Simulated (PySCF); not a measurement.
# GdH6O6 (-3): ligand-field states

Aim: compute the ligand-field states of GdH6O6 (-3).

Programs: PySCF 2.14.0, with routines of our own; each step states its level. All values are computed. Atoms count from 0.

### Step 1. The starting structure

13 atoms, charge -3, states of the metal's open shell are computed; geometry from: model geometry, bond lengths from ionic radii.

### Step 2. Ligand-field states: state-averaged CASSCF in water

What the job is given:

```
{"job": {"kind": "lf", "basis": {"metal": "x2c-TZVPall", "ligand": "x2c-SVPall"}, "nevpt": false, "solvent": "water", "roots": {"8": 1, "6": 48, "4": 120, "2": 113}}, "charge": -3, "metal": "Gd", "open_shell": "f7"}
Gd     0.000000     0.000000     0.000000
O      0.000000     0.000000     2.308000
H      0.800000     0.000000     2.848000
O      0.000000     0.000000    -2.308000
H     -0.800000     0.000000    -2.848000
O      2.308000     0.000000     0.000000
H      2.848000     0.800000     0.000000
O     -2.308000     0.000000     0.000000
H     -2.848000    -0.800000     0.000000
O      0.000000     2.308000     0.000000
H      0.000000     2.848000     0.800000
O     -0.000000    -2.308000     0.000000
H     -0.000000    -2.848000    -0.800000
```

Method: state-averaged CASSCF of the metal f shell, state-interaction spin-orbit coupling.

Run with:

```
$ OMP_NUM_THREADS=1 python lf_run.py task.json out
```

This one command runs all jobs of the session in turn.

What it wrote:

```text
basis functions 218, electrons 121, active (7e, 7o)
stage 1: DIIS on the effective Fock matrix, level shift 0.30
cycle   1  E = -11679.9890837298  dE = -1.168e+04  max|g| = 7.482e+00
cycle   2  E = -11578.2023659584  dE =  1.018e+02  max|g| = 1.612e+01
cycle   3  E = -11317.4028914888  dE =  2.608e+02  max|g| = 1.769e+01
cycle   4  E = -11664.0639464981  dE = -3.467e+02  max|g| = 8.674e+00
cycle   5  E = -11685.1872570448  dE = -2.112e+01  max|g| = 6.249e+00
cycle   6  E = -11718.4467432187  dE = -3.326e+01  max|g| = 1.572e+00
cycle   7  E = -11719.7814861556  dE = -1.335e+00  max|g| = 4.461e-01
cycle   8  E = -11719.9937164983  dE = -2.122e-01  max|g| = 3.283e-01
cycle   9  E = -11720.1081019500  dE = -1.144e-01  max|g| = 1.485e-01
cycle  10  E = -11720.1614801404  dE = -5.338e-02  max|g| = 8.367e-02
cycle  11  E = -11720.1721049016  dE = -1.062e-02  max|g| = 6.338e-02
cycle  12  E = -11720.1712452915  dE =  8.596e-04  max|g| = 7.421e-02
cycle  13  E = -11720.1703148756  dE =  9.304e-04  max|g| = 7.156e-02
cycle  14  E = -11720.1589303081  dE =  1.138e-02  max|g| = 1.400e-01
cycle  15  E = -11720.1053256228  dE =  5.360e-02  max|g| = 2.493e-01
stage 2: quasi-Newton rotations from the point of smallest gradient
cycle  17  E = -11720.1807109327  dE = -8.606e-03  max|g| = 1.174e-02
cycle  18  E = -11720.1811188506  dE = -4.079e-04  max|g| = 5.326e-03
cycle  19  E = -11720.1811699278  dE = -5.108e-05  max|g| = 4.336e-03
cycle  20  E = -11720.1811805762  dE = -1.065e-05  max|g| = 8.879e-04
cycle  21  E = -11720.1811814521  dE = -8.759e-07  max|g| = 3.006e-04
cycle  22  E = -11720.1811816928  dE = -2.407e-07  max|g| = 4.342e-05
cycle  23  E = -11720.1811817072  dE = -1.440e-08  max|g| = 1.886e-05
cycle  24  E = -11720.1811817088  dE = -1.590e-09  max|g| = 5.357e-06
converged average energy = -11720.1811817088

 mult deg   label        CASSCF/cm-1   NEVPT2/cm-1
   8   1   8Au                 0.0
   6   1   6Au             40040.1
   6   2   6Eu             40056.2
   6   1   6Au             42748.5
   6   1   6Au             42766.1
   6   2   6Eu             42776.2
   6   1   6Au             42779.4
   6   2   6Eu             42787.2
   6   1   6Au             42853.6
   6   2   6Eu             42871.5
   6   1   6Au             42879.2
   6   2   6Eu             42885.7
   6   1   6Au             47978.9
   6   2   6Eu             48005.3
   6   2   6Eu             48080.1
   6   1   6Au             64436.1
   6   2   6Eu             64549.3
   6   1   6Au             64580.2
   6   2   6Eu             64670.1
   6   2   6Eu             64754.8
   6   1   6Au             64807.1
   4   2   4Eu             65558.3
   4   1   4Au             65565.6
   4   2   4Eu             65578.3
   6   1   6Au             65645.4
   4   2   4Eu             65673.3
   4   1   4Au             65673.6
   4   2   4Eu             65674.5
   4   1   4Au             65674.9
   4   2   4Eu             65718.5
   4   1   4Au             65721.2
   4   2   4Eu             65724.3
   4   1   4Au             65727.0
   6   1   6Au             65729.4
   4   1   4Au             65751.6
   4   2   4Eu             65769.1
   4   1   4Au             65771.0
   6   2   6Eu             65777.3
   4   2   4Eu             65779.3
   4   2   4Eu             65789.6
   4   1   4Au             65794.0
   6   1   6Au             65898.8
   6   2   6Eu             65926.3
   4   1   4Au             68455.5
   4   2   4Eu             68456.0
   4   2   4Eu             68463.7
   4   2   4Eu             68585.7
   4   1   4Au             68601.0
   4   2   4Eu             68604.9
   4   1   4Au             68615.7
   4   1   4Au             69478.2
   4   2   4Eu             69486.5
   4   2   4Eu             69496.9
   4   1   4Au             69503.4
   4   2   4Eu             69512.7
   4   1   4Au             69524.3
   4   2   4Eu             69529.6
   4   1   4Au             69617.7
   4   2   4Eu             69635.2
   4   1   4Au             69655.4

spin-orbit levels / cm-1
      0.00  x2  8Au 0.98
      0.16  x2  8Au 0.98
      0.27  x2  8Au 0.98
      0.32  x2  8Au 0.98
  38794.47  x2  6Eu 0.82 6Eu 0.05 6Eu 0.05
  38830.67  x2  6Eu 0.58 6Au 0.23 6Au 0.04
  38846.26  x2  6Eu 0.43 6Au 0.39 6Eu 0.03
  38852.90  x2  6Au 0.47 6Eu 0.35 6Eu 0.06
  39292.47  x2  6Au 0.60 6Eu 0.28 6Eu 0.04
  39332.98  x2  6Eu 0.61 6Au 0.27 6Eu 0.05
  39339.91  x2  6Eu 0.81 6Au 0.07 6Eu 0.05
  39809.82  x2  6Eu 0.58 6Au 0.35
  39835.88  x2  6Eu 0.73 6Au 0.20
  42146.73  x2  6Eu 0.23 6Eu 0.22 6Au 0.19
  42223.97  x2  6Eu 0.17 6Eu 0.14 6Eu 0.13
  42244.27  x2  6Eu 0.21 6Eu 0.17 6Eu 0.11
  42296.61  x2  6Eu 0.24 6Eu 0.22 6Eu 0.14
  42523.47  x2  6Au 0.15 6Au 0.14 6Eu 0.14
  42551.28  x2  6Eu 0.20 6Eu 0.20 6Au 0.15
  42579.26  x2  6Eu 0.19 6Eu 0.15 6Au 0.15
  42580.02  x2  6Eu 0.23 6Eu 0.20 6Eu 0.13
  42617.19  x2  6Eu 0.18 6Eu 0.18 6Eu 0.14
  42710.21  x2  6Au 0.39 6Au 0.39 6Au 0.12
  42729.12  x2  6Eu 0.30 6Eu 0.28 6Au 0.15
  42731.88  x2  6Eu 0.42 6Eu 0.18 6Au 0.14
  42743.80  x2  6Eu 0.35 6Eu 0.26 6Au 0.19
  42750.69  x2  6Eu 0.28 6Au 0.19 6Eu 0.18
  42757.91  x2  6Eu 0.35 6Eu 0.16 6Eu 0.14
  42789.35  x2  6Eu 0.18 6Eu 0.15 6Au 0.13
  42812.44  x2  6Eu 0.35 6Eu 0.31 6Au 0.16
```

Run time: 53 s. Hardware: 1 thread of Arm Neoverse V2, shared host; peak memory 0.87 GiB.

In short:

```
             quantity      value
spin-orbit constant ζ  1543 cm⁻¹
```

Powder susceptibility:

```
T (K)  χT (cm³ K/mol)  μ(eff)
    2           7.847    7.92
    5           7.848    7.92
   10           7.849    7.92
   20           7.849    7.92
   30           7.849    7.92
   50           7.849    7.92
   75           7.849    7.92
  100           7.849    7.92
  150           7.849    7.92
  200           7.849    7.92
  250           7.849    7.92
  300           7.849    7.92
```

### Step 3. Ligand-field states: state-averaged CASSCF (axial bond length × 0.9) in water

What the job is given:

```
{"job": {"kind": "lf", "basis": {"metal": "x2c-TZVPall", "ligand": "x2c-SVPall"}, "nevpt": false, "solvent": "water", "roots": {"8": 1, "6": 48, "4": 120, "2": 113}, "reuse": true}, "charge": -3, "metal": "Gd", "open_shell": "f7"}
Gd     0.000000     0.000000     0.000000
O      0.000000     0.000000     2.077200
H      0.800000     0.000000     2.617200
O      0.000000     0.000000    -2.077200
H     -0.800000     0.000000    -2.617200
O      2.308000     0.000000     0.000000
H      2.848000     0.800000     0.000000
O     -2.308000     0.000000     0.000000
H     -2.848000    -0.800000     0.000000
O      0.000000     2.308000     0.000000
H      0.000000     2.848000     0.800000
O     -0.000000    -2.308000     0.000000
H     -0.000000    -2.848000    -0.800000
```

Method: state-averaged CASSCF of the metal f shell, state-interaction spin-orbit coupling.

What it wrote:

```text
basis functions 218, electrons 121, active (7e, 7o)
start from the orbitals of the previous structure
stage 1: DIIS on the effective Fock matrix, level shift 0.30
cycle   1  E = -11717.7744379735  dE = -1.172e+04  max|g| = 2.129e+01
cycle   2  E = -11719.3279896262  dE = -1.554e+00  max|g| = 7.492e-01
cycle   3  E = -11719.6284109179  dE = -3.004e-01  max|g| = 9.432e-01
cycle   4  E = -11719.9710428698  dE = -3.426e-01  max|g| = 1.828e-01
cycle   5  E = -11720.0896045977  dE = -1.186e-01  max|g| = 1.807e-01
cycle   6  E = -11720.1295902132  dE = -3.999e-02  max|g| = 9.995e-02
cycle   7  E = -11720.1045088413  dE =  2.508e-02  max|g| = 1.964e-01
cycle   8  E = -11720.0362088709  dE =  6.830e-02  max|g| = 2.995e-01
cycle   9  E = -11719.9271028161  dE =  1.091e-01  max|g| = 4.755e-01
cycle  10  E = -11719.7178213576  dE =  2.093e-01  max|g| = 5.812e-01
cycle  11  E = -11719.2305107896  dE =  4.873e-01  max|g| = 1.168e+00
cycle  12  E = -11718.3127497399  dE =  9.178e-01  max|g| = 1.660e+00
cycle  13  E = -11716.6798810105  dE =  1.633e+00  max|g| = 2.103e+00
cycle  14  E = -11714.7426998408  dE =  1.937e+00  max|g| = 2.705e+00
cycle  15  E = -11712.7795479342  dE =  1.963e+00  max|g| = 2.702e+00
stage 2: quasi-Newton rotations from the point of smallest gradient
cycle  17  E = -11720.1450366443  dE = -1.545e-02  max|g| = 2.409e-02
cycle  18  E = -11720.1456089947  dE = -5.724e-04  max|g| = 2.050e-02
cycle  19  E = -11720.1457672828  dE = -1.583e-04  max|g| = 1.999e-03
cycle  20  E = -11720.1457742402  dE = -6.957e-06  max|g| = 3.025e-04
cycle  21  E = -11720.1457747627  dE = -5.225e-07  max|g| = 1.795e-04
cycle  22  E = -11720.1457748640  dE = -1.013e-07  max|g| = 8.056e-05
cycle  23  E = -11720.1457748714  dE = -7.427e-09  max|g| = 1.096e-05
cycle  24  E = -11720.1457748726  dE = -1.131e-09  max|g| = 3.424e-06
converged average energy = -11720.1457748726

 mult deg   label        CASSCF/cm-1   NEVPT2/cm-1
   8   1   8Au                 0.0
   6   1   6Au             39853.9
   6   1   6Au             39886.3
   6   1   6Au             39906.4
   6   1   6Au             42588.2
   6   1   6Au             42599.8
   6   1   6Au             42608.1
   6   1   6Au             42614.2
   6   1   6Au             42631.3
   6   1   6Au             42639.1
   6   1   6Au             42661.7
   6   1   6Au             42703.1
   6   1   6Au             42709.5
   6   1   6Au             42734.1
   6   1   6Au             42785.4
   6   1   6Au             42800.1
   6   1   6Au             42833.4
   6   1   6Au             47781.7
   6   1   6Au             47808.4
   6   1   6Au             47830.4
   6   1   6Au             47891.8
   6   1   6Au             47995.8
   6   1   6Au             63987.0
   6   1   6Au             64007.7
   6   1   6Au             64131.8
   6   1   6Au             64349.2
   6   1   6Au             64399.5
   6   1   6Au             64418.7
   6   1   6Au             64432.0
   6   1   6Au             64462.0
   6   1   6Au             64746.6
   4   1   4Au             65269.8
   4   1   4Au             65289.2
   4   1   4Au             65317.2
   4   1   4Au             65339.1
   4   1   4Au             65351.0
   4   1   4Au             65364.8
   4   1   4Au             65365.6
   4   1   4Au             65457.1
   4   1   4Au             65458.1
   4   1   4Au             65459.9
   4   1   4Au             65461.7
   4   1   4Au             65476.5
   4   1   4Au             65482.1
   6   1   6Au             65484.5
   4   1   4Au             65488.7
   4   1   4Au             65493.3
   4   1   4Au             65504.9
   4   1   4Au             65509.4
   6   1   6Au             65510.2
   6   1   6Au             65521.0
   4   1   4Au             65521.4
   4   1   4Au             65535.1
   4   1   4Au             65543.0
   6   1   6Au             65544.8
   4   1   4Au             65549.7
   4   1   4Au             65551.0
   4   1   4Au             65561.4
   4   1   4Au             65569.3
   4   1   4Au             65574.3

spin-orbit levels / cm-1
      0.00  x2  8Au 0.98
      0.19  x2  8Au 0.98
      0.39  x2  8Au 0.98
      0.67  x2  8Au 0.98
  38556.02  x2  6Au 0.40 6Au 0.39 6Au 0.03
  38642.15  x2  6Au 0.33 6Au 0.33 6Au 0.16
  38723.45  x2  6Au 0.36 6Au 0.25 6Au 0.21
  38778.85  x2  6Au 0.49 6Au 0.23 6Au 0.10
  39102.54  x2  6Au 0.62 6Au 0.19 6Au 0.07
  39143.91  x2  6Au 0.38 6Au 0.36 6Au 0.14
  39227.37  x2  6Au 0.55 6Au 0.24 6Au 0.09
  39629.01  x2  6Au 0.35 6Au 0.30 6Au 0.28
  39722.53  x2  6Au 0.41 6Au 0.35 6Au 0.16
  41980.58  x2  6Au 0.19 6Au 0.16 6Au 0.14
  42069.51  x2  6Au 0.16 6Au 0.15 6Au 0.13
  42095.71  x2  6Au 0.13 6Au 0.12 6Au 0.11
  42205.80  x2  6Au 0.16 6Au 0.16 6Au 0.15
  42402.56  x2  6Au 0.15 6Au 0.15 6Au 0.15
  42430.71  x2  6Au 0.15 6Au 0.14 6Au 0.13
  42444.07  x2  6Au 0.13 6Au 0.12 6Au 0.11
  42532.67  x2  6Au 0.16 6Au 0.16 6Au 0.13
  42552.73  x2  6Au 0.36 6Au 0.27 6Au 0.19
  42569.54  x2  6Au 0.16 6Au 0.14 6Au 0.13
  42575.35  x2  6Au 0.21 6Au 0.17 6Au 0.12
  42579.39  x2  6Au 0.24 6Au 0.19 6Au 0.11
  42588.32  x2  6Au 0.24 6Au 0.21 6Au 0.11
  42611.73  x2  6Au 0.23 6Au 0.18 6Au 0.14
  42641.55  x2  6Au 0.27 6Au 0.15 6Au 0.13
  42648.36  x2  6Au 0.45 6Au 0.40 6Au 0.09
  42706.81  x2  6Au 0.17 6Au 0.11 6Au 0.11
```

It took 41 s on 1 thread of Arm Neoverse V2, shared host; peak memory 0.87 GiB.

From this job:

```
             quantity      value
spin-orbit constant ζ  1539 cm⁻¹
```

Powder susceptibility:

```
T (K)  χT (cm³ K/mol)  μ(eff)
    2           7.841    7.92
   20           7.848    7.92
  100           7.849    7.92
  300           7.849    7.92
```

### Step 4. Ligand-field states: state-averaged CASSCF (axial bond length × 0.95) in water

Settings changed since step 3:

```diff
@@ -2,6 +2,6 @@
 Gd     0.000000     0.000000     0.000000
-O      0.000000     0.000000     2.077200
-H      0.800000     0.000000     2.617200
-O      0.000000     0.000000    -2.077200
-H     -0.800000     0.000000    -2.617200
+O      0.000000     0.000000     2.192600
+H      0.800000     0.000000     2.732600
+O      0.000000     0.000000    -2.192600
+H     -0.800000     0.000000    -2.732600
 O      2.308000     0.000000     0.000000
```

Level: state-averaged CASSCF of the metal f shell, state-interaction spin-orbit coupling.

What it wrote:

```text
basis functions 218, electrons 121, active (7e, 7o)
start from the orbitals of the previous structure
stage 1: DIIS on the effective Fock matrix, level shift 0.30
cycle   1  E = -11719.3350195431  dE = -1.172e+04  max|g| = 1.247e+01
cycle   2  E = -11720.1323075936  dE = -7.973e-01  max|g| = 2.152e-01
cycle   3  E = -11720.1587308792  dE = -2.642e-02  max|g| = 9.701e-02
cycle   4  E = -11720.1106819100  dE =  4.805e-02  max|g| = 2.971e-01
cycle   5  E = -11720.1262539007  dE = -1.557e-02  max|g| = 2.677e-01
cycle   6  E = -11720.1243007560  dE =  1.953e-03  max|g| = 2.163e-01
cycle   7  E = -11720.1017545079  dE =  2.255e-02  max|g| = 2.308e-01
cycle   8  E = -11720.0361251713  dE =  6.563e-02  max|g| = 3.214e-01
cycle   9  E = -11719.8062291504  dE =  2.299e-01  max|g| = 4.765e-01
cycle  10  E = -11718.5092603350  dE =  1.297e+00  max|g| = 1.529e+00
cycle  11  E = -11715.3168897642  dE =  3.192e+00  max|g| = 2.673e+00
cycle  12  E = -11711.3977410932  dE =  3.919e+00  max|g| = 3.550e+00
cycle  13  E = -11707.5497065158  dE =  3.848e+00  max|g| = 4.271e+00
cycle  14  E = -11704.1973140227  dE =  3.352e+00  max|g| = 3.126e+00
cycle  15  E = -11703.6267101773  dE =  5.706e-01  max|g| = 2.804e+00
stage 2: quasi-Newton rotations from the point of smallest gradient
cycle  17  E = -11720.1702387909  dE = -1.151e-02  max|g| = 3.885e-02
cycle  18  E = -11720.1712609198  dE = -1.022e-03  max|g| = 3.045e-02
cycle  19  E = -11720.1717767325  dE = -5.158e-04  max|g| = 1.548e-03
cycle  20  E = -11720.1717840016  dE = -7.269e-06  max|g| = 4.678e-04
cycle  21  E = -11720.1717847959  dE = -7.943e-07  max|g| = 3.185e-04
cycle  22  E = -11720.1717849199  dE = -1.240e-07  max|g| = 4.473e-05
cycle  23  E = -11720.1717849269  dE = -6.990e-09  max|g| = 1.444e-05
cycle  24  E = -11720.1717849281  dE = -1.182e-09  max|g| = 4.287e-06
converged average energy = -11720.1717849281

 mult deg   label        CASSCF/cm-1   NEVPT2/cm-1
   8   1   8Au                 0.0
   6   1   6Au             39977.9
   6   1   6Au             39989.9
   6   1   6Au             40005.1
   6   1   6Au             42686.8
   6   1   6Au             42703.4
   6   1   6Au             42711.5
   6   1   6Au             42712.7
   6   1   6Au             42725.1
   6   1   6Au             42729.8
   6   1   6Au             42739.4
   6   1   6Au             42796.7
   6   1   6Au             42805.2
   6   1   6Au             42822.8
   6   1   6Au             42838.7
   6   1   6Au             42851.6
   6   1   6Au             42858.8
   6   1   6Au             47901.8
   6   1   6Au             47925.8
   6   1   6Au             47955.2
   6   1   6Au             47988.9
   6   1   6Au             48057.2
   6   1   6Au             64313.2
   6   1   6Au             64372.7
   6   1   6Au             64405.8
   6   1   6Au             64494.1
   6   1   6Au             64570.8
   6   1   6Au             64585.7
   6   1   6Au             64587.0
   6   1   6Au             64626.6
   6   1   6Au             64801.3
   4   1   4Au             65459.1
   4   1   4Au             65462.0
   4   1   4Au             65474.2
   4   1   4Au             65481.8
   4   1   4Au             65495.3
   4   1   4Au             65549.9
   4   1   4Au             65550.2
   6   1   6Au             65581.6
   4   1   4Au             65596.6
   4   1   4Au             65596.7
   4   1   4Au             65602.7
   4   1   4Au             65603.5
   4   1   4Au             65616.9
   4   1   4Au             65617.8
   4   1   4Au             65635.3
   4   1   4Au             65638.8
   6   1   6Au             65641.2
   4   1   4Au             65643.2
   4   1   4Au             65646.3
   4   1   4Au             65664.4
   6   1   6Au             65667.9
   6   1   6Au             65676.4
   4   1   4Au             65679.7
   4   1   4Au             65686.6
   4   1   4Au             65691.2
   4   1   4Au             65695.8
   4   1   4Au             65696.6
   4   1   4Au             65706.6
   4   1   4Au             65709.2

spin-orbit levels / cm-1
      0.00  x2  8Au 0.98
      0.18  x2  8Au 0.98
      0.29  x2  8Au 0.98
      0.43  x2  8Au 0.98
  38712.51  x2  6Au 0.41 6Au 0.35 6Au 0.06
  38760.39  x2  6Au 0.33 6Au 0.26 6Au 0.23
  38797.98  x2  6Au 0.35 6Au 0.27 6Au 0.20
  38828.64  x2  6Au 0.43 6Au 0.32 6Au 0.07
  39222.91  x2  6Au 0.58 6Au 0.20 6Au 0.10
  39260.55  x2  6Au 0.45 6Au 0.25 6Au 0.18
  39305.63  x2  6Au 0.53 6Au 0.22 6Au 0.13
  39744.29  x2  6Au 0.32 6Au 0.32 6Au 0.29
  39792.73  x2  6Au 0.39 6Au 0.33 6Au 0.21
  42083.24  x2  6Au 0.19 6Au 0.16 6Au 0.13
  42165.69  x2  6Au 0.11 6Au 0.11 6Au 0.10
  42186.46  x2  6Au 0.11 6Au 0.10 6Au 0.10
  42258.57  x2  6Au 0.14 6Au 0.14 6Au 0.13
  42462.71  x2  6Au 0.15 6Au 0.11 6Au 0.11
  42492.69  x2  6Au 0.12 6Au 0.11 6Au 0.09
  42508.70  x2  6Au 0.13 6Au 0.12 6Au 0.12
  42539.76  x2  6Au 0.13 6Au 0.13 6Au 0.13
  42578.96  x2  6Au 0.16 6Au 0.11 6Au 0.10
  42650.08  x2  6Au 0.39 6Au 0.31 6Au 0.12
  42668.45  x2  6Au 0.17 6Au 0.16 6Au 0.16
  42676.82  x2  6Au 0.20 6Au 0.20 6Au 0.13
  42680.45  x2  6Au 0.23 6Au 0.19 6Au 0.17
  42695.10  x2  6Au 0.23 6Au 0.12 6Au 0.11
  42711.24  x2  6Au 0.29 6Au 0.15 6Au 0.10
  42728.99  x2  6Au 0.11 6Au 0.10 6Au 0.10
  42745.02  x2  6Au 0.48 6Au 0.29 6Au 0.10
```

Wall time 42 s (1 thread of Arm Neoverse V2, shared host); peak memory 0.87 GiB.

In short:

```
             quantity      value
spin-orbit constant ζ  1541 cm⁻¹
```

Powder susceptibility:

```
T (K)  χT (cm³ K/mol)  μ(eff)
    2           7.846    7.92
   20           7.849    7.92
  100           7.849    7.92
  300           7.849    7.92
```

(Continued in part 2 of 2.)
